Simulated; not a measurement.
# AgPb: a trial structure relaxed, part 2 of 3

Aim: relax AgPb from this start, CoSn type (P6/mmm, No. 191), and see where it ends.

DFT PBE, scalar-relativistic, plane waves, PAW.

**3. Rough relaxation on the coarse mesh**

File input.yaml:

```yaml
crystal:
  lattice:
    - [5.9107501369, 0.0, 0.0]
    - [-2.9553750684, 5.118859774, 0.0]
    - [0.0, 0.0, 4.7689006786]
  atoms:
    - { symbol: Ag, position: [0.5, 0.0, 0.0] }
    - { symbol: Ag, position: [0.5, 0.5, 0.0] }
    - { symbol: Ag, position: [0.0, 0.5, 0.0] }
    - { symbol: Pb, position: [0.0, 0.0, 0.0] }
    - { symbol: Pb, position: [0.3333333333, 0.6666666667, 0.5] }
    - { symbol: Pb, position: [0.6666666667, 0.3333333333, 0.5] }
basis:
  ecutwfc: 420
kpoints:
  mp_grid: { grid: [3, 3, 4] }
hamiltonian:
  xc: pbe
scf:
  occupations: { method: gaussian, width: 0.1 }
  lower_state_search: "off"
output:
  forces: true
  stress: true
  eigenvalues: true
relax:
  adjacent_minimum: "off"
  f_tol: 0.04
  max_steps: 70
  cell: { stress_tol: 0.4 }
```

Started as:

```bash
dft run input.yaml --threads 1 --pin off --max-ram 2560MiB --backend cpu --events-out ev --progress --plain --runs-dir out
```

Log:

```text
Warning: RAYON_NUM_THREADS=1 ignored (pool sized by the plan → 1); use --threads N
Engine: dft, aarch64-unknown-linux-gnu
Pseudopotentials: kind: paw
Pseudopotential: Ag, paw, valence charge 19, recommended cutoff 420 eV (normal), Ag.paw
Pseudopotential: Pb, paw, valence charge 14, recommended cutoff 420 eV (normal), Pb.paw
Functional definition: PBE
  parameter kappa = 0.804
  parameter beta = 0.06672455060314922
  exchange = pbe_x(kappa = kappa, mu = beta*pi^2/3)
  correlation = pbe_c(beta = beta)
Crystal: 6 atoms, lattice volume = 144.289 Å³
Basis set: ecut = 420 eV, 2811 PW (Γ), exchange–correlation on 80×80×64 points (8 copies of the dense FFT grid, shifted against one another)
Bands: 60, of which v1, the nominal top of the filled ones, is band 50 counted from 1 (49 counted from 0)
Symmetry: 24 space group operations
Space group: P6/mmm (ITA 191), of the structure as read, at distance tolerance 5.2e-5 Å
k-points: 9 of 36
Non-local potential: Ag, projectors of the file, l = 0: 3, l = 1: 2, l = 2: 2, l = 3: 1
Non-local potential: Pb, projectors of the file, l = 0: 2, l = 1: 2, l = 2: 2, l = 3: 2
PAW form: soft (Blöchl's): semilocal exchange-correlation on the pseudo side does not see the compensation charge
PAW one-centre angular grid: Ag, 590 points (default); XC on 64 Gauss nodes
PAW one-centre angular grid: Pb, 590 points (default); XC on 64 Gauss nodes
Initial density: superposition of atomic densities (neutral atoms: chi_scale 0, normalization atom), corrected by the library's trained network
Initial wavefunctions: pseudopotential atomic-orbital guess
Functional: x = pbe(κ = 0.804, μ = 0.2195149727645171), c = pbe(β = 0.06672455060314922)
SCF iter   1: F=—  HF=-58489.710033 eV  |F-HF|=—  |Δ(HF+E_count)|=         —  Δρ=2.68e-3  dr2=2.51e-2  ethr=1.77e-3  ⟨swp⟩=9.4  Hψ=2303  notcnv=0  defer=8
preconditioner: auto → LDOS  [insulator: Δε(μ)=0.121 eV  Ē_g=13.937 eV  σ=0.100 eV  W_gap=0.59  n_scr=44 (ndim 8)  ℏωp=26.8 eV  f_vac=0.042  D(μ)=6.43/eV (n_scr^D=58)  ε∞_Penn≈4.7  β→1.0]
SCF iter   2: F=—  HF=-58489.705629 eV  |F-HF|=—  |Δ(HF+E_count)|=   4.40e-3  Δρ=1.41e-3  dr2=2.09e-3  ethr=2.53e-5  ⟨swp⟩=2.0  Hψ=960  notcnv=0  defer=9
SCF iter   3: F=—  HF=-58489.706097 eV  |F-HF|=—  |Δ(HF+E_count)|=   4.69e-4  Δρ=1.22e-3  dr2=1.92e-3  ethr=2.11e-6  ⟨swp⟩=2.0  Hψ=952  notcnv=0  defer=9
SCF iter   4: F=—  HF=-58489.705655 eV  |F-HF|=—  |Δ(HF+E_count)|=   4.42e-4  Δρ=1.85e-4  dr2=8.79e-5  ethr=1.94e-6  ⟨swp⟩=2.0  Hψ=886  notcnv=0  defer=9
SCF iter   5: F=—  HF=-58489.705631 eV  |F-HF|=—  |Δ(HF+E_count)|=   2.45e-5  Δρ=5.50e-5  dr2=5.61e-6  ethr=8.88e-8  ⟨swp⟩=2.0  Hψ=794  notcnv=0  defer=9
SCF iter   6: F=—  HF=-58489.705631 eV  |F-HF|=—  |Δ(HF+E_count)|=   6.73e-7  Δρ=2.23e-5  dr2=9.74e-7  ethr=5.67e-9  ⟨swp⟩=2.0  Hψ=844  notcnv=0  defer=9
SCF iter   7: F=—  HF=-58489.705631 eV  |F-HF|=—  |Δ(HF+E_count)|=   2.07e-7  Δρ=7.34e-6  dr2=1.50e-7  ethr=9.84e-10  ⟨swp⟩=2.0  Hψ=844  notcnv=0  defer=9
SCF iter   8: F=-58489.705631 eV  HF=-58489.705631 eV  |F-HF|=7.02e-9  |Δ(HF+E_count)|=   2.34e-9  Δρ=2.09e-6  dr2=1.39e-8  ethr=1.01e-10  ⟨swp⟩=11.8  Hψ=2497  notcnv=0
SCF 1 converged in 8 iterations: F = -58489.705631 eV  dr2 = 1.39e-8
relax step   1: F+E_penalty+E_count = -58489.70563102 eV  Δ(F+E_penalty+E_count) = +0.000e0 eV  max|allowed force component| = 3.084e-16 eV/Å  Δτ_max = 0.0000 Å  P = +7.994 GPa  Ω = 144.289 Å³  (8 SCF iters, dr2 threshold 1.00e-7 eV, accepted)
Crystal: 6 atoms, lattice volume = 160.735 Å³
Basis set: ecut = 420 eV, 3167 PW (Γ), exchange–correlation on 80×80×64 points (8 copies of the dense FFT grid, shifted against one another)
Initial density: handed on by an earlier stage of this run
Initial wavefunctions: those handed on with the density
iter 1 solved again at ethr=7.47e-5 eV; its pass at ethr=3.10e-3 eV (dr2=7.39e-2 eV) is discarded
SCF iter   1: F=—  HF=-58490.159501 eV  |F-HF|=—  |Δ(HF+E_count)|=         —  Δρ=5.82e-3  dr2=7.31e-2  ethr=7.47e-5  ⟨swp⟩=1.8  Hψ=2796  notcnv=0
preconditioner: auto → LDOS  [metal: Δε(μ)=0.027 eV  Ē_g=13.423 eV  σ=0.100 eV  W_gap=0.15  n_scr=46 (ndim 8)  ℏωp=25.4 eV  f_vac=0.067  D(μ)=6.34/eV (n_scr^D=46)  β→1.0]
SCF iter   2: F=—  HF=-58490.152021 eV  |F-HF|=—  |Δ(HF+E_count)|=   7.48e-3  Δρ=5.81e-3  dr2=3.96e-2  ethr=7.39e-5  ⟨swp⟩=2.1  Hψ=1060  notcnv=0
SCF iter   3: F=—  HF=-58490.142829 eV  |F-HF|=—  |Δ(HF+E_count)|=   9.19e-3  Δρ=1.32e-3  dr2=3.58e-3  ethr=4.00e-5  ⟨swp⟩=2.0  Hψ=1048  notcnv=0
SCF iter   4: F=—  HF=-58490.142223 eV  |F-HF|=—  |Δ(HF+E_count)|=   6.06e-4  Δρ=2.90e-4  dr2=2.38e-4  ethr=3.62e-6  ⟨swp⟩=2.0  Hψ=666  notcnv=0
SCF iter   5: F=—  HF=-58490.142092 eV  |F-HF|=—  |Δ(HF+E_count)|=   1.31e-4  Δρ=1.36e-4  dr2=4.52e-5  ethr=2.40e-7  ⟨swp⟩=2.0  Hψ=802  notcnv=0
SCF iter   6: F=—  HF=-58490.142082 eV  |F-HF|=—  |Δ(HF+E_count)|=   1.01e-5  Δρ=3.75e-5  dr2=3.12e-6  ethr=4.57e-8  ⟨swp⟩=2.0  Hψ=847  notcnv=0
SCF iter   7: F=-58490.142083 eV  HF=-58490.142083 eV  |F-HF|=1.50e-7  |Δ(HF+E_count)|=   1.03e-6  Δρ=7.20e-6  dr2=2.49e-7  ethr=6.06e-10  ⟨swp⟩=10.4  Hψ=2472  notcnv=0
SCF 2 converged in 7 iterations: F = -58490.142083 eV  dr2 = 2.49e-7
relax step   2: F+E_penalty+E_count = -58490.14208267 eV  Δ(F+E_penalty+E_count) = -4.365e-1 eV  max|allowed force component| = 8.635e-17 eV/Å  Δτ_max = 0.0000 Å  P = +0.650 GPa  Ω = 160.735 Å³  energy of the carried Pulay correction = -3.783e-3 eV  (7 SCF iters, dr2 threshold 6.00e-7 eV, accepted)
Crystal: 6 atoms, lattice volume = 162.592 Å³
iter 1 solved again at ethr=4.08e-6 eV; its pass at ethr=3.10e-3 eV (dr2=4.04e-3 eV) is discarded
SCF iter   1: F=—  HF=-58490.173950 eV  |F-HF|=—  |Δ(HF+E_count)|=         —  Δρ=1.03e-3  dr2=4.10e-3  ethr=4.08e-6  ⟨swp⟩=2.0  Hψ=2743  notcnv=0
preconditioner: auto → LDOS  [metal: Δε(μ)=0.077 eV  Ē_g=13.306 eV  σ=0.100 eV  W_gap=0.37  n_scr=46 (ndim 8)  ℏωp=25.2 eV  f_vac=0.064  D(μ)=5.37/eV (n_scr^D=44)  β→1.0]
SCF iter   2: F=—  HF=-58490.173347 eV  |F-HF|=—  |Δ(HF+E_count)|=   6.03e-4  Δρ=6.51e-4  dr2=1.02e-3  ethr=4.08e-6  ⟨swp⟩=2.0  Hψ=705  notcnv=0
SCF iter   3: F=—  HF=-58490.173271 eV  |F-HF|=—  |Δ(HF+E_count)|=   7.59e-5  Δρ=6.76e-4  dr2=7.37e-4  ethr=1.03e-6  ⟨swp⟩=2.0  Hψ=988  notcnv=0
SCF iter   4: F=—  HF=-58490.173074 eV  |F-HF|=—  |Δ(HF+E_count)|=   1.97e-4  Δρ=1.01e-4  dr2=3.59e-5  ethr=7.44e-7  ⟨swp⟩=2.0  Hψ=722  notcnv=0
SCF iter   5: F=—  HF=-58490.172982 eV  |F-HF|=—  |Δ(HF+E_count)|=   9.24e-5  Δρ=4.29e-5  dr2=4.10e-6  ethr=3.62e-8  ⟨swp⟩=2.0  Hψ=711  notcnv=0
SCF iter   6: F=-58490.172981 eV  HF=-58490.172981 eV  |F-HF|=1.56e-7  |Δ(HF+E_count)|=   8.11e-7  Δρ=1.22e-5  dr2=2.04e-7  ethr=6.06e-10  ⟨swp⟩=5.3  Hψ=2459  notcnv=0
SCF 3 converged in 6 iterations: F = -58490.172981 eV  dr2 = 2.04e-7
relax step   3: F+E_penalty+E_count = -58490.17298101 eV  Δ(F+E_penalty+E_count) = -3.090e-2 eV  max|allowed force component| = 1.850e-16 eV/Å  Δτ_max = 0.0000 Å  P = +0.026 GPa  Ω = 162.592 Å³  energy of the carried Pulay correction = -4.190e-3 eV  (6 SCF iters, dr2 threshold 6.00e-7 eV, accepted)
Crystal: 6 atoms, lattice volume = 164.239 Å³
Basis set: ecut = 420 eV, 3209 PW (Γ), exchange–correlation on 80×80×64 points (8 copies of the dense FFT grid, shifted against one another)
iter 1 solved again at ethr=1.11e-5 eV; its pass at ethr=3.10e-3 eV (dr2=1.10e-2 eV) is discarded
SCF iter   1: F=—  HF=-58490.218068 eV  |F-HF|=—  |Δ(HF+E_count)|=         —  Δρ=1.80e-3  dr2=1.11e-2  ethr=1.11e-5  ⟨swp⟩=1.4  Hψ=2808  notcnv=0
preconditioner: auto → LDOS  [metal: Δε(μ)=0.104 eV  Ē_g=13.278 eV  σ=0.100 eV  W_gap=0.47  n_scr=46 (ndim 8)  ℏωp=25.1 eV  f_vac=0.067  D(μ)=3.33/eV (n_scr^D=20)  β→1.0]
SCF iter   2: F=—  HF=-58490.216523 eV  |F-HF|=—  |Δ(HF+E_count)|=   1.55e-3  Δρ=7.06e-4  dr2=1.14e-3  ethr=1.11e-5  ⟨swp⟩=2.1  Hψ=707  notcnv=0
SCF iter   3: F=—  HF=-58490.216518 eV  |F-HF|=—  |Δ(HF+E_count)|=   4.57e-6  Δρ=7.20e-4  dr2=7.04e-4  ethr=1.15e-6  ⟨swp⟩=2.1  Hψ=988  notcnv=0
SCF iter   4: F=—  HF=-58490.216327 eV  |F-HF|=—  |Δ(HF+E_count)|=   1.91e-4  Δρ=1.25e-4  dr2=2.47e-5  ethr=7.11e-7  ⟨swp⟩=2.2  Hψ=940  notcnv=0
SCF iter   5: F=—  HF=-58490.216634 eV  |F-HF|=—  |Δ(HF+E_count)|=   3.07e-4  Δρ=3.69e-5  dr2=2.82e-6  ethr=2.50e-8  ⟨swp⟩=2.0  Hψ=928  notcnv=0
SCF iter   6: F=-58490.216634 eV  HF=-58490.216634 eV  |F-HF|=9.13e-8  |Δ(HF+E_count)|=   4.11e-7  Δρ=8.24e-6  dr2=7.15e-8  ethr=6.06e-10  ⟨swp⟩=8.9  Hψ=2444  notcnv=0
SCF 4 converged in 6 iterations: F = -58490.216634 eV  dr2 = 7.15e-8
relax step   4: F+E_penalty+E_count = -58490.21663405 eV  Δ(F+E_penalty+E_count) = -4.365e-2 eV  max|allowed force component| = 2.220e-16 eV/Å  Δτ_max = 0.0000 Å  P = -0.253 GPa  Ω = 164.239 Å³  energy of the carried Pulay correction = -4.563e-3 eV  (6 SCF iters, dr2 threshold 6.00e-7 eV, accepted)
Crystal: 6 atoms, lattice volume = 163.569 Å³
Basis set: ecut = 420 eV, 3185 PW (Γ), exchange–correlation on 80×80×64 points (8 copies of the dense FFT grid, shifted against one another)
iter 1 solved again at ethr=2.27e-7 eV; its pass at ethr=3.10e-3 eV (dr2=2.25e-4 eV) is discarded
SCF iter   1: F=—  HF=-58490.217610 eV  |F-HF|=—  |Δ(HF+E_count)|=         —  Δρ=2.89e-4  dr2=2.03e-4  ethr=2.27e-7  ⟨swp⟩=2.8  Hψ=2756  notcnv=0
preconditioner: auto → LDOS  [metal: Δε(μ)=0.081 eV  Ē_g=13.289 eV  σ=0.100 eV  W_gap=0.40  n_scr=46 (ndim 8)  ℏωp=25.1 eV  f_vac=0.065  D(μ)=3.66/eV (n_scr^D=20)  β→1.0]
SCF iter   2: F=—  HF=-58490.217801 eV  |F-HF|=—  |Δ(HF+E_count)|=   1.91e-4  Δρ=2.10e-4  dr2=5.59e-5  ethr=2.05e-7  ⟨swp⟩=2.4  Hψ=907  notcnv=0
SCF iter   3: F=—  HF=-58490.217795 eV  |F-HF|=—  |Δ(HF+E_count)|=   6.54e-6  Δρ=1.19e-4  dr2=2.10e-5  ethr=5.65e-8  ⟨swp⟩=2.0  Hψ=986  notcnv=0
SCF iter   4: F=—  HF=-58490.217790 eV  |F-HF|=—  |Δ(HF+E_count)|=   4.59e-6  Δρ=4.33e-5  dr2=3.06e-6  ethr=2.12e-8  ⟨swp⟩=2.0  Hψ=668  notcnv=0
SCF iter   5: F=-58490.217789 eV  HF=-58490.217790 eV  |F-HF|=2.28e-7  |Δ(HF+E_count)|=   7.49e-7  Δρ=1.19e-5  dr2=2.66e-7  ethr=5.03e-10  ⟨swp⟩=5.4  Hψ=2485  notcnv=0
SCF 5 converged in 5 iterations: F = -58490.217789 eV  dr2 = 2.66e-7
relax step   5: F+E_penalty+E_count = -58490.21778929 eV  Δ(F+E_penalty+E_count) = -1.155e-3 eV  max|allowed force component| = 7.401e-17 eV/Å  Δτ_max = 0.0000 Å  P = -0.104 GPa  Ω = 163.569 Å³  energy of the carried Pulay correction = -4.417e-3 eV  (5 SCF iters, dr2 threshold 4.98e-7 eV, accepted)
Basis set: ecut = 420 eV, 3185 PW (Γ), exchange–correlation on 80×80×72 points (8 copies of the dense FFT grid, shifted against one another)
Initial wavefunctions: pseudopotential atomic-orbital guess (no wavefunctions were taken with the density)
iter 1 solved again at ethr=6.83e-8 eV; its pass at ethr=3.10e-3 eV (dr2=6.76e-5 eV) is discarded
SCF iter   1: F=—  HF=-58490.221899 eV  |F-HF|=—  |Δ(HF+E_count)|=         —  Δρ=3.49e-4  dr2=1.14e-5  ethr=6.83e-8  ⟨swp⟩=4.0  Hψ=3620  notcnv=0
preconditioner: auto → LDOS  [metal: Δε(μ)=0.083 eV  Ē_g=13.290 eV  σ=0.100 eV  W_gap=0.40  n_scr=46 (ndim 8)  ℏωp=25.1 eV  f_vac=0.062  D(μ)=3.62/eV (n_scr^D=20)  β→1.0]
SCF iter   2: F=—  HF=-58490.223019 eV  |F-HF|=—  |Δ(HF+E_count)|=   1.12e-3  Δρ=2.61e-5  dr2=8.78e-7  ethr=1.15e-8  ⟨swp⟩=2.0  Hψ=881  notcnv=0
SCF iter   3: F=—  HF=-58490.223011 eV  |F-HF|=—  |Δ(HF+E_count)|=   7.89e-6  Δρ=1.28e-5  dr2=2.25e-7  ethr=8.87e-10  ⟨swp⟩=2.0  Hψ=880  notcnv=0
SCF iter   4: F=—  HF=-58490.223011 eV  |F-HF|=—  |Δ(HF+E_count)|=   3.90e-8  Δρ=2.86e-6  dr2=1.09e-8  ethr=2.27e-10  ⟨swp⟩=2.0  Hψ=876  notcnv=0
SCF iter   5: F=-58490.223011 eV  HF=-58490.223011 eV  |F-HF|=1.37e-9  |Δ(HF+E_count)|=  5.38e-10  Δρ=1.13e-6  dr2=1.80e-9  ethr=3.88e-12  ⟨swp⟩=8.2  Hψ=2269  notcnv=0
SCF 6 converged in 5 iterations: F = -58490.223011 eV  dr2 = 1.80e-9
relax step   6: F+E_penalty+E_count = -58490.22301108 eV  Δ(F+E_penalty+E_count) = -5.222e-3 eV  max|allowed force component| = 1.049e-16 eV/Å  Δτ_max = 0.0000 Å  P = -0.068 GPa  Ω = 163.569 Å³  stress off target by 1.75e-1 GPa  SCF on the basis re-selected at this cell (its energy is not comparable with the rows above)  (5 SCF iters)
basis re-selected at this cell: Δ(F+E_penalty+E_count) = -5.222e-3 eV, ΔP = +0.036 GPa vs the last step (what re-selecting the basis moved, of the pressure what is left beyond the Pulay correction that the steps carried, after the strain that the cell walked since its last selection, with what the two solves' SCF thresholds leave and, on support functions, any second-order correction that the steps lacked; it is no measure of the basis error at this ecutwfc). The dense FFT grid was sized anew with the basis: this SCF ran on 40×40×36 points, the steps before it on 40×40×32, so part of this shift can come from that change (see relax.cell in the input reference). This SCF's stress stands 1.75e-1 GPa from its target on what of the cell is left free (relax.cell.stress_tol is 4.00e-1 GPa) and its largest allowed force component is 1.05e-16 eV/Å (relax.f_tol is 4.00e-2 eV/Å): within both
SCF converged after 5 iterations
Free energy (F): -58490.223011 eV
Harris-Foulkes:  -58490.223011 eV  (|F-HF|=1.37e-9)
Internal energy: -58490.204927 eV  (E = F + TS)
E sigma→0 (E₀):  -58490.213969 eV
Entropy (-TS):   -0.018084 eV (-3.014 meV/atom)
Fermi energy:    11.115028 eV
--- Per-component energies (eV) ---
  E_band       = -1173.466322
  E_kinetic    = 2447.197725
  E_local      = -13456.065582  (includes V_loc(G=0)·N_el)
  E_nonlocal   = 1289.136331
  E_hartree    = 5944.130864
  E_xc         = -1214.435254
  E_vxc        = -1098.887772  (∫ρ·V_xc dr)
  E_paw        = -42925.238517  (= ΣΔE_a)
  E_vpaw       = -2243.115112  (= ΣTr[D̂ρ^β])
  E_aug_tail   = 0.001080  (compensation charges beyond the density's cutoff)
  E_ewald      = -10574.931576
  E_smearing   = -0.018084  (= −TS)
  E_closure    = 0.000000  (closes the sum)
  Σ components = -58490.223011   (vs F -58490.223011, Δ=0.00e0)
--- Forces (eV/Å), atoms counted from 1 ---
  atom   1  Ag     0.00000000     0.00000000     0.00000000
  atom   2  Ag    -0.00000000     0.00000000     0.00000000
  atom   3  Ag     0.00000000    -0.00000000     0.00000000
  atom   4  Pb    -0.00000000    -0.00000000     0.00000000
  atom   5  Pb     0.00000000     0.00000000     0.00000000
  atom   6  Pb    -0.00000000    -0.00000000     0.00000000
  max |Σ_I F_I| component: 3.70e-17 eV/Å
--- Stress (GPa, compression-positive) ---
       -0.175215      -0.000000       0.000000
       -0.000000      -0.175215       0.000000
        0.000000       0.000000       0.145740
  P = ⅓ Tr σ = -0.0682 GPa (-0.682 kbar)
--- Band table (eV; the first three rows and the last of 9) ---
  k-point 0: bands = ["-81.0846", "-81.0794", "-81.0794", "-44.5955", "-44.5887", "-44.5887", "-44.5649", "-44.5577", "-44.5577", "-44.5552", "-44.5231", "-44.5231", "-6.0398", "-5.9686", "-5.9686", "-5.8994", "-5.8994", "-5.8831", "-5.8474", "-5.8474", "-5.8453", "-5.8453", "-5.7750", "-5.7750", "-5.7636", "-5.7533", "-5.7533", "0.7511", "2.3666", "4.0917", "5.2912", "5.4650", "5.7082", "5.7082", "6.2865", "6.2865", "6.4274", "6.4274", "6.9370", "7.0151", "7.0151", "7.0560", "7.0560", "7.4543", "7.7513", "8.6252", "9.2930", "9.2930", "10.1449", "10.1449", "11.0422", "13.0451", "13.2158", "14.2135", "14.2135", "14.5361", "15.8259", "15.8293", "15.8293", "16.0099"]
  k-point 1: bands = ["-81.0846", "-81.0794", "-81.0794", "-44.5955", "-44.5887", "-44.5887", "-44.5649", "-44.5577", "-44.5577", "-44.5552", "-44.5231", "-44.5231", "-6.0377", "-5.9689", "-5.9689", "-5.9054", "-5.9054", "-5.8781", "-5.8479", "-5.8479", "-5.8426", "-5.8426", "-5.7746", "-5.7746", "-5.7654", "-5.7520", "-5.7520", "1.0196", "2.2241", "3.7583", "5.1474", "5.7187", "5.7187", "6.2275", "6.2275", "6.2352", "6.5562", "6.6015", "6.6015", "6.9337", "7.0371", "7.0371", "7.0425", "7.0425", "7.7513", "8.8002", "9.5190", "9.5190", "9.9521", "9.9521", "11.1562", "11.4241", "13.5747", "13.6599", "13.6599", "13.8810", "13.8810", "16.8885", "17.6742", "18.8095"]
  k-point 2: bands = ["-81.0846", "-81.0794", "-81.0794", "-44.5955", "-44.5887", "-44.5887", "-44.5649", "-44.5577", "-44.5577", "-44.5552", "-44.5231", "-44.5231", "-6.0357", "-5.9692", "-5.9692", "-5.9112", "-5.9112", "-5.8730", "-5.8458", "-5.8458", "-5.8426", "-5.8426", "-5.7740", "-5.7740", "-5.7671", "-5.7510", "-5.7510", "1.5716", "1.7931", "3.5466", "4.9099", "5.7261", "5.7261", "6.1056", "6.1714", "6.1714", "6.7802", "6.7802", "6.9305", "7.0313", "7.0313", "7.1009", "7.1009", "7.1517", "7.7514", "8.9255", "9.6904", "9.6904", "9.7267", "9.7742", "9.7742", "10.9096", "13.1489", "13.1489", "13.1857", "13.1857", "16.9150", "17.2522", "18.6984", "20.3724"]
  k-point 8: bands = ["-81.0820", "-81.0820", "-81.0794", "-44.5823", "-44.5759", "-44.5759", "-44.5613", "-44.5613", "-44.5577", "-44.5554", "-44.5554", "-44.5296", "-6.0268", "-5.9658", "-5.9658", "-5.9176", "-5.8862", "-5.8862", "-5.8723", "-5.8723", "-5.8640", "-5.8139", "-5.8139", "-5.7655", "-5.7461", "-5.7461", "-5.6769", "2.3831", "2.4906", "2.4906", "5.7985", "5.7985", "5.9503", "5.9503", "5.9552", "6.0087", "6.4251", "6.4251", "6.5864", "6.5864", "6.7694", "6.8471", "6.8652", "6.8652", "7.1470", "7.1470", "7.1944", "8.7312", "12.1483", "12.1483", "12.2769", "12.8499", "12.9022", "12.9022", "16.1810", "17.6111", "17.6111", "18.1296", "18.1296", "18.1720"]
--- Relaxed structure (5 steps of the walk, 5 accepted, 1 SCFs on fresh bases) ---
  F+E_penalty+E_count = -58490.22301108 eV   max|allowed force component| = 1.049e-16 eV/Å   (the final SCF, on the basis selected at the relaxed cell)
  cell:  # Å, volume = 163.5685 Å³
    - [5.977014644968269, -2.919134515205622e-11, 0.0]
    - [-2.9885073224588545, 5.1762465213487445, 0.0]
    - [0.0, 0.0, 5.2868919020679]
  atoms:
    - { symbol: Ag, position: [0.5000000000000001, 0.0, 0.0] }
    - { symbol: Ag, position: [0.5, 0.49999999999999994, 0.0] }
    - { symbol: Ag, position: [-2.7755575615628914e-17, 0.5, 0.0] }
    - { symbol: Pb, position: [-1.800380273792652e-34, 6.531978845369616e-35, 0.0] }
    - { symbol: Pb, position: [0.3333333333333333, 0.6666666666666667, 0.5] }
    - { symbol: Pb, position: [0.666666666666667, 0.33333333333333337, 0.5] }
```

Wall time 31 s (1 thread of Arm Neoverse V2, shared host); peak memory 0.43 GiB.

Step by step:

```
step  E - E(step 1) (eV/cell)  largest force component (eV/Å)  pressure (GPa)  volume (Å³)
   1                   0.0000                          0.0000            7.99       144.29
   2                  -0.4365                          0.0000            0.65       160.74
   3                  -0.4674                          0.0000            0.03       162.59
   4                  -0.5110                          0.0000           -0.25       164.24
   5                  -0.5122                          0.0000           -0.10       163.57
   6                  -0.5174                          0.0000           -0.07       163.57
```

Step 1 is the start. Step 6 repeats the geometry before it on a plane-wave basis chosen anew for that cell, so its energy need not be comparable with the rows above.

|  | before | after | change |
| --- | --- | --- | --- |
| a (Å) | 5.911 | 5.977 | +1.1 % |
| b (Å) | 5.911 | 5.977 | +1.1 % |
| c (Å) | 4.769 | 5.287 | +10.9 % |
| volume (Å³/atom) | 24.05 | 27.26 | +13.4 % |
| shortest distance (Å) | 2.932 | 2.989 | +1.9 % |
| space group (0.01 Å) | P6/mmm | P6/mmm | same |

Forces and stress were held to the start's 24 operations: a distortion of lower symmetry was not tested.

[end of part 2 of 3]
